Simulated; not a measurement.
**Rb2In2Ge (element-swapped structure): how the settings move a single-point run**

How sensitive is a single-point run of Rb2In2Ge (element-swapped structure) to its settings? A reference run comes first, then four runs with altered input.

Computed with an electronic-structure code (reference: DFT r2SCAN, plane waves, PAW, scalar-relativistic, no spin polarisation, unless a step's input says otherwise).

## Step 1: The starting structure

Symmetry: Ibam, No. 72, orthorhombic system. Conventional cell: a = 7.425 Å, b = 13.920 Å, c = 6.915 Å, α = 90.00°, β = 90.00°, γ = 90.00°. Around Rb (site symmetry m) lie 6 In at 3.51 to 3.93 Å and 2 Ge at 3.68 Å. Around Ge (site symmetry 222) lie 4 In at 2.62 Å. In (site symmetry m) has 2 Ge at 2.62 Å as nearest neighbours.

Coordinates:

```xyz
10
Lattice="0.0000 0.0000 6.9153 6.9601 -3.7126 3.4576 6.9601 3.7126 -3.4576" Properties=species:S:1:pos:R:3 pbc="T T T"
Rb    4.9305    2.5372    0.0000
Rb    8.9896   -2.5372    6.9153
Rb    4.9305   -2.5372    3.4576
Rb    8.9896    2.5372    3.4576
Ge    6.9601    0.0000    1.7288
Ge    6.9601    0.0000    5.1864
In    8.3897   -1.3447    3.4576
In    5.5305    1.3447    3.4576
In    8.3897    1.3447    0.0000
In    5.5305   -1.3447    6.9153
```

## Step 2: Reference

The input, input.yaml:

```yaml
crystal:
  lattice:
    - [0.0, 0.0, 6.915253]
    - [6.960079, -3.71264, 3.457626]
    - [6.960079, 3.71264, -3.457626]
  atoms:
    - { symbol: Rb, position: [0.3417, 0.0125, 0.6959] }
    - { symbol: Rb, position: [0.6583, 0.9875, 0.3041] }
    - { symbol: Rb, position: [0.1583, 0.6959, 0.0125] }
    - { symbol: Rb, position: [0.8417, 0.3041, 0.9875] }
    - { symbol: Ge, position: [0.25, 0.5, 0.5] }
    - { symbol: Ge, position: [0.75, 0.5, 0.5] }
    - { symbol: In, position: [0.3189, 0.7838, 0.4216] }
    - { symbol: In, position: [0.6811, 0.2162, 0.5784] }
    - { symbol: In, position: [0.1811, 0.4216, 0.7838] }
    - { symbol: In, position: [0.8189, 0.5784, 0.2162] }
  symmetry: { tolerance: 0.0003 }
kpoints:
  mp_grid: { grid: [4, 4, 4], shift: [0, 0, 0] }
magnetization:
  spin_polarized: false
scf:
  occupations: { method: fermi_dirac }
hamiltonian:
  pseudopotentials: { kind: paw }
  xc: r2scan
basis:
  ecutwfc: 500
output:
  forces: true
  stress: true
  eigenvalues: true
```

Launch:

```sh
dft run input.yaml --threads 1 --pin off --max-ram 2560MiB --backend cpu --events-out ev --progress --plain --runs-dir out
```

Log, shortened:

```text
Warning: RAYON_NUM_THREADS=1 ignored (pool sized by the plan → 1); use --threads N
[...]
Pseudopotentials: kind: paw
Pseudopotential: Rb, paw, valence charge 9, recommended cutoff 500 eV (meta_gga), Rb.paw
Pseudopotential: Ge, paw, valence charge 14, recommended cutoff 500 eV (meta_gga), Ge.paw
Pseudopotential: In, paw, valence charge 13, recommended cutoff 500 eV (meta_gga), In.paw
Functional definition: r2SCAN
[...]
Crystal: 10 atoms, lattice volume = 357.384 Å³
Basis set: ecut = 500 eV, 9117 PW (Γ), exchange–correlation on 216×256×256 points (64 copies of the dense FFT grid, shifted against one another)
Bands: 70, of which v1, the nominal top of the filled ones, is band 58 counted from 1 (57 counted from 0)
Symmetry: 8 space group operations
Space group: Ibam (ITA 72), of the structure as read, at distance tolerance 2.1e-3 Å
k-points: 18 of 64
[...]
SCF iter   1: F=—  HF=-44164.968154 eV  |F-HF|=—  |Δ(HF+E_count)|=         —  Δρ=5.51e-3  dr2=9.27e-2  dr2_τ=2.66e-2  ethr=1.77e-3  ⟨swp⟩=8.9  Hψ=5735  notcnv=0  defer=3
[...]
SCF iter   8: F=-44165.032663 eV  HF=-44165.032664 eV  |F-HF|=5.89e-8  |Δ(HF+E_count)|=   1.40e-7  Δρ=3.80e-6  dr2=8.22e-8  dr2_τ=4.68e-9  ethr=8.62e-11  ⟨swp⟩=9.9  Hψ=6821  notcnv=0
[...]
SCF converged after 8 iterations
Free energy (F): -44165.032663 eV
[...]
E sigma→0 (E₀):  -44164.921595 eV
Entropy (-TS):   -0.222137 eV (-22.214 meV/atom)
Fermi energy:    6.322298 eV
[...]
--- Forces (eV/Å), atoms counted from 1 ---
  atom   1  Rb     0.04883257    -0.17991899    -0.00000001
  atom   2  Rb    -0.04883257     0.17991899     0.00000001
  atom   3  Rb     0.04883257     0.17991899     0.00000001
  atom   4  Rb    -0.04883257    -0.17991899    -0.00000001
  atom   5  Ge    -0.00000000     0.00000000     0.00000000
  atom   6  Ge     0.00000000    -0.00000000     0.00000000
  atom   7  In     0.42332047    -0.44243847    -0.00000003
  atom   8  In    -0.42332047     0.44243847     0.00000003
[...]
--- Stress (GPa, compression-positive) ---
        4.900765      -0.000000       0.000000
       -0.000000       4.211057       0.000000
        0.000000       0.000000       3.777470
  P = ⅓ Tr σ = 4.2964 GPa (42.964 kbar)
--- Band table (eV; the first three rows and the last of 18) ---
[...]
```

Run time: 63 s. Hardware: 1 thread of Arm Neoverse V2, shared host; peak memory 1.7 GiB.

## Step 3: Variant: ecutwfc 300 eV

input.yaml, as its differences from that of step 2:

```diff
@@ -27,3 +27,3 @@
 basis:
-  ecutwfc: 500
+  ecutwfc: "300 eV"
 output:
@@ -32 +32,5 @@
   eigenvalues: true
+  write_density: true
+  write_potential: true
+  elf: true
+  volumetric_format: npy
```

Launch:

```sh
dft run input.yaml --threads 1 --pin off --max-ram 2560MiB --backend cpu --events-out ev --progress --plain --runs-dir out
```

Log, shortened:

```text
Warning: basis.ecutwfc = 300 eV is below the records' recommended 500 eV, and the density's cutoff is lower with it unless basis.ecutrho_ratio is high enough to keep the records' density cutoff: compare with a run at a higher cutoff
Warning: RAYON_NUM_THREADS=1 ignored (pool sized by the plan → 1); use --threads N
[...]
Pseudopotentials: kind: paw
Pseudopotential: Rb, paw, valence charge 9, recommended cutoff 500 eV (meta_gga), Rb.paw
Pseudopotential: Ge, paw, valence charge 14, recommended cutoff 500 eV (meta_gga), Ge.paw
Pseudopotential: In, paw, valence charge 13, recommended cutoff 500 eV (meta_gga), In.paw
Functional definition: r2SCAN
[...]
Crystal: 10 atoms, lattice volume = 357.384 Å³
Basis set: ecut = 300 eV, 4229 PW (Γ), exchange–correlation on 160×200×200 points (64 copies of the dense FFT grid, shifted against one another)
Bands: 70, of which v1, the nominal top of the filled ones, is band 58 counted from 1 (57 counted from 0)
Symmetry: 8 space group operations
[...]
SCF iter   8: F=-44164.427377 eV  HF=-44164.427377 eV  |F-HF|=1.73e-8  |Δ(HF+E_count)|=   9.28e-8  Δρ=2.70e-6  dr2=4.00e-8  dr2_τ=1.61e-9  ethr=8.62e-11  ⟨swp⟩=14.9  Hψ=8855  notcnv=0
[...]
SCF converged after 8 iterations
Free energy (F): -44164.427377 eV
[...]
E sigma→0 (E₀):  -44164.316321 eV
Entropy (-TS):   -0.222111 eV (-22.211 meV/atom)
Fermi energy:    6.326246 eV
[...]
--- Forces (eV/Å), atoms counted from 1 ---
  atom   1  Rb     0.04919746    -0.18045881    -0.00000001
  atom   2  Rb    -0.04919746     0.18045881     0.00000001
  atom   3  Rb     0.04919746     0.18045881     0.00000001
  atom   4  Rb    -0.04919746    -0.18045881    -0.00000001
  atom   5  Ge    -0.00000000     0.00000000     0.00000000
  atom   6  Ge     0.00000000    -0.00000000     0.00000000
  atom   7  In     0.43939689    -0.45772361    -0.00000003
  atom   8  In    -0.43939689     0.45772361     0.00000003
[...]
--- Stress (GPa, compression-positive) ---
        4.946076      -0.000000       0.000000
       -0.000000       4.264613       0.000000
        0.000000       0.000000       3.840939
  P = ⅓ Tr σ = 4.3505 GPa (43.505 kbar)
--- Band table (eV; the first three rows and the last of 18) ---
[...]
```

It took 33 s on 1 thread of Arm Neoverse V2, shared host; peak memory 0.95 GiB.

Changing the cutoff moves the energy by +60.5 meV/atom, and the largest force goes from 0.61 to 0.63 eV/Å. The lower cutoff gives the higher energy: the smaller basis describes the state less well. The log warns that the cutoff is under what these potentials recommend, so the shift is basis error. The variant is not converged in its settings.

## Step 4: Changed: occupations.method gaussian, occupations.width 0.2

input.yaml, as its differences from that of step 2:

```diff
@@ -22,3 +22,3 @@
 scf:
-  occupations: { method: fermi_dirac }
+  occupations: { method: gaussian, width: 0.2 }
 hamiltonian:
```

Launch:

```sh
dft run input.yaml --threads 1 --pin off --max-ram 2560MiB --backend cpu --events-out ev --progress --plain --runs-dir out
```

Log, shortened:

```text
Warning: RAYON_NUM_THREADS=1 ignored (pool sized by the plan → 1); use --threads N
[...]
Pseudopotentials: kind: paw
Pseudopotential: Rb, paw, valence charge 9, recommended cutoff 500 eV (meta_gga), Rb.paw
Pseudopotential: Ge, paw, valence charge 14, recommended cutoff 500 eV (meta_gga), Ge.paw
Pseudopotential: In, paw, valence charge 13, recommended cutoff 500 eV (meta_gga), In.paw
Functional definition: r2SCAN
[...]
Crystal: 10 atoms, lattice volume = 357.384 Å³
Basis set: ecut = 500 eV, 9117 PW (Γ), exchange–correlation on 216×256×256 points (64 copies of the dense FFT grid, shifted against one another)
Bands: 70, of which v1, the nominal top of the filled ones, is band 58 counted from 1 (57 counted from 0)
Symmetry: 8 space group operations
Space group: Ibam (ITA 72), of the structure as read, at distance tolerance 2.1e-3 Å
k-points: 18 of 64
[...]
SCF converged after 9 iterations
Free energy (F): -44164.989322 eV
[...]
E sigma→0 (E₀):  -44164.914947 eV
Entropy (-TS):   -0.148750 eV (-14.875 meV/atom)
Fermi energy:    6.315111 eV
[...]
--- Forces (eV/Å), atoms counted from 1 ---
  atom   1  Rb     0.04750364    -0.17964084    -0.00000001
  atom   2  Rb    -0.04750364     0.17964084     0.00000001
  atom   3  Rb     0.04750364     0.17964084     0.00000001
  atom   4  Rb    -0.04750364    -0.17964084    -0.00000001
  atom   5  Ge    -0.00000000     0.00000000     0.00000000
  atom   6  Ge     0.00000000    -0.00000000     0.00000000
  atom   7  In     0.42870296    -0.44782273    -0.00000003
  atom   8  In    -0.42870296     0.44782273     0.00000003
[...]
--- Stress (GPa, compression-positive) ---
        4.912961      -0.000000       0.000000
       -0.000000       4.224814       0.000000
        0.000000       0.000000       3.754590
  P = ⅓ Tr σ = 4.2975 GPa (42.975 kbar)
--- Band table (eV; the first three rows and the last of 18) ---
[...]
```

Run time: 64 s. Hardware: 1 thread of Arm Neoverse V2, shared host; peak memory 1.7 GiB.

Changing the smearing moves the energy by +0.7 meV/atom (σ→0 values). Cost: 9 SCF cycles against 8.

## Step 5: Variant: mp_grid.shift [0.5, 0.5, 0.5], lower_state_search light

input.yaml, as its differences from that of step 2:

```diff
@@ -18,3 +18,3 @@
 kpoints:
-  mp_grid: { grid: [4, 4, 4], shift: [0, 0, 0] }
+  mp_grid: { grid: [4, 4, 4], shift: [0.5, 0.5, 0.5] }
 magnetization:
@@ -23,2 +23,3 @@
   occupations: { method: fermi_dirac }
+  lower_state_search: light
 hamiltonian:
```

Launch:

```sh
dft run input.yaml --threads 1 --pin off --max-ram 2560MiB --backend cpu --events-out ev --progress --plain --runs-dir out
```

Log, shortened:

```text
Warning: crystal.symmetry: narrowed to the stabiliser of the k-point mesh — unitary ops 8 → 4; excluded 4 operations that carry a point of the 4×4×4 mesh (shift [0.5, 0.5, 0.5]) off the mesh (the run samples exactly the mesh kpoints.mp_grid names, as under crystal.symmetry.detect: false, [...]
Warning: RAYON_NUM_THREADS=1 ignored (pool sized by the plan → 1); use --threads N
[...]
Pseudopotentials: kind: paw
Pseudopotential: Rb, paw, valence charge 9, recommended cutoff 500 eV (meta_gga), Rb.paw
Pseudopotential: Ge, paw, valence charge 14, recommended cutoff 500 eV (meta_gga), Ge.paw
Pseudopotential: In, paw, valence charge 13, recommended cutoff 500 eV (meta_gga), In.paw
Functional definition: r2SCAN
[...]
Crystal: 10 atoms, lattice volume = 357.384 Å³
Basis set: ecut = 500 eV, 9117 PW (Γ), exchange–correlation on 216×256×256 points (64 copies of the dense FFT grid, shifted against one another)
Bands: 70, of which v1, the nominal top of the filled ones, is band 58 counted from 1 (57 counted from 0)
Symmetry: 4 space group operations
[...]
SCF iter   8: F=-44165.146509 eV  HF=-44165.146509 eV  |F-HF|=2.23e-8  |Δ(HF+E_count)|=   1.89e-7  Δρ=3.52e-6  dr2=5.50e-8  dr2_τ=5.68e-9  ethr=8.62e-11  ⟨swp⟩=12.3  Hψ=6827  notcnv=0
[...]
SCF converged after 8 iterations
Free energy (F): -44165.146509 eV
[...]
E sigma→0 (E₀):  -44165.065422 eV
Entropy (-TS):   -0.162173 eV (-16.217 meV/atom)
Fermi energy:    6.352444 eV
[...]
--- Forces (eV/Å), atoms counted from 1 ---
  atom   1  Rb     0.04642451    -0.18121798     0.00019876
  atom   2  Rb    -0.04642451     0.18121798    -0.00019876
  atom   3  Rb     0.04642451     0.18121798    -0.00019876
  atom   4  Rb    -0.04642451    -0.18121798     0.00019876
  atom   5  Ge    -0.00394461     0.00000000     0.00000000
  atom   6  Ge     0.00394461    -0.00000000     0.00000000
  atom   7  In     0.48214685    -0.48940904     0.00005112
  atom   8  In    -0.48214685     0.48940904    -0.00005112
[...]
--- Stress (GPa, compression-positive) ---
        5.135861      -0.000000       0.000000
       -0.000000       4.378888      -0.000063
        0.000000      -0.000063       2.976633
  P = ⅓ Tr σ = 4.1638 GPa (41.638 kbar)
--- Band table (eV; the first three rows and the last of 20) ---
[...]
```

Wall time 67 s (1 thread of Arm Neoverse V2, shared host); peak memory 1.7 GiB.

Changing the k-point mesh and search for lower states moves the energy by -11.4 meV/atom, and the largest force goes from 0.61 to 0.69 eV/Å.

## Step 6: Variant: mixing.algorithm msr1, mixing.beta 0.2, mixing.ndim 8, eigensolver.kind davidson, basis.precision f64

input.yaml, as its differences from that of step 2:

```diff
@@ -23,2 +23,4 @@
   occupations: { method: fermi_dirac }
+  mixing: { algorithm: msr1, beta: 0.2, ndim: 8 }
+  eigensolver: { kind: davidson }
 hamiltonian:
@@ -28,2 +30,3 @@
   ecutwfc: 500
+  precision: f64
 output:
@@ -32 +35,5 @@
   eigenvalues: true
+  write_density: true
+  write_potential: true
+  elf: true
+  volumetric_format: npy
```

Launch:

```sh
dft run input.yaml --threads 1 --pin off --max-ram 2560MiB --backend cpu --events-out ev --progress --plain --runs-dir out
```

Log, shortened:

```text
Warning: RAYON_NUM_THREADS=1 ignored (pool sized by the plan → 1); use --threads N
[...]
Pseudopotentials: kind: paw
Pseudopotential: Rb, paw, valence charge 9, recommended cutoff 500 eV (meta_gga), Rb.paw
Pseudopotential: Ge, paw, valence charge 14, recommended cutoff 500 eV (meta_gga), Ge.paw
Pseudopotential: In, paw, valence charge 13, recommended cutoff 500 eV (meta_gga), In.paw
Functional definition: r2SCAN
[...]
Crystal: 10 atoms, lattice volume = 357.384 Å³
Basis set: ecut = 500 eV, 9117 PW (Γ), exchange–correlation on 216×256×256 points (64 copies of the dense FFT grid, shifted against one another)
Bands: 70, of which v1, the nominal top of the filled ones, is band 58 counted from 1 (57 counted from 0)
Symmetry: 8 space group operations
Space group: Ibam (ITA 72), of the structure as read, at distance tolerance 2.1e-3 Å
k-points: 18 of 64
[...]
SCF converged after 9 iterations
Free energy (F): -44165.032663 eV
[...]
E sigma→0 (E₀):  -44164.921595 eV
Entropy (-TS):   -0.222138 eV (-22.214 meV/atom)
Fermi energy:    6.322305 eV
[...]
--- Forces (eV/Å), atoms counted from 1 ---
  atom   1  Rb     0.04881559    -0.17990124    -0.00000001
  atom   2  Rb    -0.04881559     0.17990124     0.00000001
  atom   3  Rb     0.04881559     0.17990124     0.00000001
  atom   4  Rb    -0.04881559    -0.17990124    -0.00000001
  atom   5  Ge    -0.00000000     0.00000000     0.00000000
  atom   6  Ge     0.00000000    -0.00000000     0.00000000
  atom   7  In     0.42332616    -0.44241137    -0.00000003
  atom   8  In    -0.42332616     0.44241137     0.00000003
[...]
--- Stress (GPa, compression-positive) ---
        4.900743      -0.000000       0.000000
       -0.000000       4.211150       0.000000
        0.000000       0.000000       3.777408
  P = ⅓ Tr σ = 4.2964 GPa (42.964 kbar)
--- Band table (eV; the first three rows and the last of 18) ---
[...]
```

Wall time 1.8 min (1 thread of Arm Neoverse V2, shared host); peak memory 1.8 GiB.

Same state: the changed mixing, solver and arithmetic precision leaves the energy within 0.5 meV/atom.

## Step 7: Side by side

```tsv
run	ending	energy change	pressure (GPa)	gap (eV)	force (eV/Å)	cycles	time
reference	converged	0	4.3	0.00	0.61	8	63 s
1: ecutwfc 300 eV	converged	+60.5 meV/atom	4.4	0.00	0.63	8	33 s
2: occupations.method gaussian, occupations.width 0.2	converged	+0.7 meV/atom (σ→0)	4.3	0.00	0.62	9	64 s
3: mp_grid.shift [0.5, 0.5, 0.5], lower_state_search light	converged	-11.4 meV/atom	4.2	0.00	0.69	8	67 s
4: mixing.algorithm msr1, mixing.beta 0.2, mixing.ndim 8, eigensolver.kind davidson, basis.precision f64	converged	0.0 meV/atom	4.3	0.00	0.61	9	1.8 min
```

Times don't compare one to one where runs were asked for different outputs or read a saved state (see the inputs); cycles may leave out searches for a lower state.

Residual by cycle in the longest SCF loop of each run; runs are numbered as in the table. The quantity is the density residual dr2, in eV.

```tsv
cycle	reference	run 1	run 2	run 3	run 4
1	0.0927	0.0682	0.0952	0.0903	0.0892
2	0.0337	0.0133	0.0339	0.0318	0.0549
3	0.00451	0.00356	0.00484	0.00371	0.00567
4	5.8e-4	5.4e-4	6.1e-4	5.2e-4	8.9e-4
5	3.1e-5	4.1e-5	3.3e-5	2.9e-5	9.6e-5
6	4.5e-6	3.5e-6	4.5e-6	3.8e-6	2.0e-5
7	8.5e-7	5.9e-7	9.4e-7	3.2e-7	3.5e-6
8	8.2e-8	4.0e-8	1.0e-7	5.5e-8	2.0e-7
9	-	-	4.4e-9	-	2.2e-8
```

**Reading.** Run 1 ran under the cutoff that the potentials recommend, as the log warns, so basis error is mixed into its values.

The reference is no final answer either: its mesh is coarse for a cell with so small a gap or none; the structure is made up and not relaxed.
